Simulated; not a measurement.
# Mg3SeO: one candidate of a structure search, part 3 of 3

Where does this trial cell of Mg3SeO go when cell and atoms are let free?

DFT PBE, scalar-relativistic, plane waves, PAW. The steps go on from the part before.

## 5. Spin check on a coarse mesh

input.yaml

```yaml
crystal:
  lattice:
    - [5.0220344387, 0.0, 0.0]
    - [0.0, 5.0220344387, 0.0]
    - [0.0, 0.0, 5.0220344387]
  atoms:
    - { symbol: Mg, position: [0.5, 0.5, 0.0] }
    - { symbol: Mg, position: [0.0, 0.5, 0.5] }
    - { symbol: Mg, position: [0.5, 0.0, 0.5] }
    - { symbol: Se, position: [0.5, 0.5, 0.5] }
    - { symbol: O, position: [0.0, 0.0, 0.0], spin: 1.0 }
basis:
  ecutwfc: 420
kpoints:
  mp_grid: { grid: [4, 4, 4] }
hamiltonian:
  xc: pbe
scf:
  occupations: { method: gaussian, width: 0.1 }
  lower_state_search: "off"
output:
  forces: true
  stress: true
  eigenvalues: true
  populations: true
magnetization:
  spin_polarized: true
```

The run is started by

```bash
dft run input.yaml --threads 1 --pin off --max-ram 2560MiB --backend cpu --events-out ev --progress --plain --runs-dir out
```

The program printed, shortened:

```text
[...]
SCF converged after 20 iterations
Magnetization: -0.0000 μB (26.0000 up, 26.0000 down)
Absolute magnetization: 0.0001 μB (∫|ρ↑−ρ↓|, with the PAW one-centre terms)
Spin contamination: 0.0000 ħ² per cell (⟨S²⟩ above its minimum at these occupations)
[...]
        0.000000      -0.151341       0.000000
        0.000000       0.000000      -0.151341
  P = ⅓ Tr σ = -0.1513 GPa (-1.513 kbar)
--- Band table (eV; the first three rows and the last of 20) ---
[...]
--- Löwdin populations: 5 sites ---
  site symbol       q [e]    m [muB]
     0     Mg      8.8982    -0.0000
     1     Mg      8.8982    -0.0000
     2     Mg      8.8982    -0.0000
     3     Se     17.2518    -0.0000
     4      O      7.0207     0.0000
  spilling = 0.019861 (of n_electrons = 52.000000)
```

It took 18 s on 1 thread of Intel Xeon at 2.50GHz (Skylake/Cascade Lake), shared host; peak memory 0.42 GiB.

By site:

| atom | Löwdin electrons |
| --- | --- |
| Mg1 | 8.90 |
| Mg2 | 8.90 |
| Mg3 | 8.90 |
| Se4 | 17.25 |
| O5 | 7.02 |

The Löwdin counts miss 1.03 of the 52 electrons, which the atomic orbitals do not span, so they are no charges.

The same cell is solved with trial moments on O. The largest site moment that stays is 0.00 μB and the cell's total 0.00 μB. The workflow keeps spin only above 0.25 μB on a site, so the next run goes without spin.

## 6. Relaxation on the finer mesh

The end of the coarse run is made exact in the group found at a tolerance of 0.06 Å and reduced to its primitive cell.

input.yaml

```yaml
crystal:
  lattice:
    - [5.0220344387, 0.0, 0.0]
    - [0.0, 5.0220344387, 0.0]
    - [0.0, 0.0, 5.0220344387]
  atoms:
    - { symbol: Mg, position: [0.5, 0.5, 0.0] }
    - { symbol: Mg, position: [0.0, 0.5, 0.5] }
    - { symbol: Mg, position: [0.5, 0.0, 0.5] }
    - { symbol: Se, position: [0.5, 0.5, 0.5] }
    - { symbol: O, position: [0.0, 0.0, 0.0] }
basis:
  ecutwfc: 420
kpoints:
  mp_grid: { grid: [8, 8, 8] }
hamiltonian:
  xc: pbe
scf:
  occupations: { method: gaussian, width: 0.1 }
output:
  forces: true
  stress: true
  eigenvalues: true
relax:
  adjacent_minimum: "off"
  f_tol: 0.01
  max_steps: 80
  cell: { stress_tol: 0.05 }
```

The run is started by

```bash
dft run input.yaml --threads 1 --pin off --max-ram 2560MiB --backend cpu --events-out ev --progress --plain --runs-dir out
```

The program printed, shortened:

```text
Warning: RAYON_NUM_THREADS=1 ignored (pool sized by the plan → 1); use --threads N
[...]
[... 5 set-up lines as earlier in the session ...]
[...]
Crystal: 5 atoms, lattice volume = 126.660 Å³
[...]
  cell:  # Å, volume = 125.5853 Å³
    - [5.007791617572064, 3.209883240645393e-34, 8.024708101613482e-35]
    - [3.209883240645393e-34, 5.007791617572064, 0.0]
    - [2.0864241064195054e-34, 0.0, 5.007791617572064]
  atoms:
    - { symbol: Mg, position: [0.5, 0.5, 1.0985561498180172e-37] }
    - { symbol: Mg, position: [1.083575839414121e-36, 0.5, 0.5] }
    - { symbol: Mg, position: [0.5, -2.2969810454011275e-37, 0.5] }
    - { symbol: Se, position: [0.5, 0.5, 0.5] }
    - { symbol: O, position: [-2.83627224220618e-36, -2.371882590933183e-38, -2.646521634796661e-37] }
```

It took 49 s on 1 thread of Intel Xeon at 2.50GHz (Skylake/Cascade Lake), shared host; peak memory 0.47 GiB.

Step by step:

```
step  energy from step 1 (eV/cell)  largest force component (eV/Å)  pressure (GPa)  volume (Å³)
   1                        0.0000                          0.0000           -0.24       126.66
   2                       -0.0011                          0.0000           -0.09       125.98
   3                       -0.0015                          0.0000            0.00       125.59
   4                       -0.0008                          0.0000           -0.01       125.59
```

Step 1 is the start. Step 4 repeats the geometry before it on a plane-wave basis chosen anew for that cell, so its energy need not be comparable with the rows above.

|  | before | after | change |
| --- | --- | --- | --- |
| a (Å) | 5.022 | 5.008 | -0.3 % |
| b (Å) | 5.022 | 5.008 | -0.3 % |
| c (Å) | 5.022 | 5.008 | -0.3 % |
| volume (Å³/atom) | 25.33 | 25.12 | -0.8 % |
| shortest distance (Å) | 2.511 | 2.504 | -0.3 % |
| space group (0.01 Å) | Pm-3m | Pm-3m | same |

Forces and stress were held to the start's 48 operations: a distortion of lower symmetry was not tested.

## 7. Outcome

This closing draws on all 3 parts. Changes of volume or cell count from the first structure of part 1.

| quantity | value |
| --- | --- |
| symmetry at the end (tolerance 0.05 Å) | space group Pm-3m (No. 221) |
| conventional cell | a = 5.008 Å, b = 5.008 Å, c = 5.008 Å, α = 90.00°, β = 90.00°, γ = 90.00° |
| volume | 25.12 Å³/atom |
| energy over the elements (uncorrected; H, N, O, F and Cl as molecules) | +0.22 eV/atom |
| gap on the mesh | none (metal) |

The space group Pm-3m (No. 221) is kept, and the volume per atom grows by 71.2 % from the first guess. With a positive formation energy it can't be a ground state. No finished test with a distortion of lower symmetry is shown, so the end may be a saddle point. A spin-polarised run here lost its starting moments, which speaks against magnetism, though one start doesn't rule it out. Other magnetic orders were not searched.
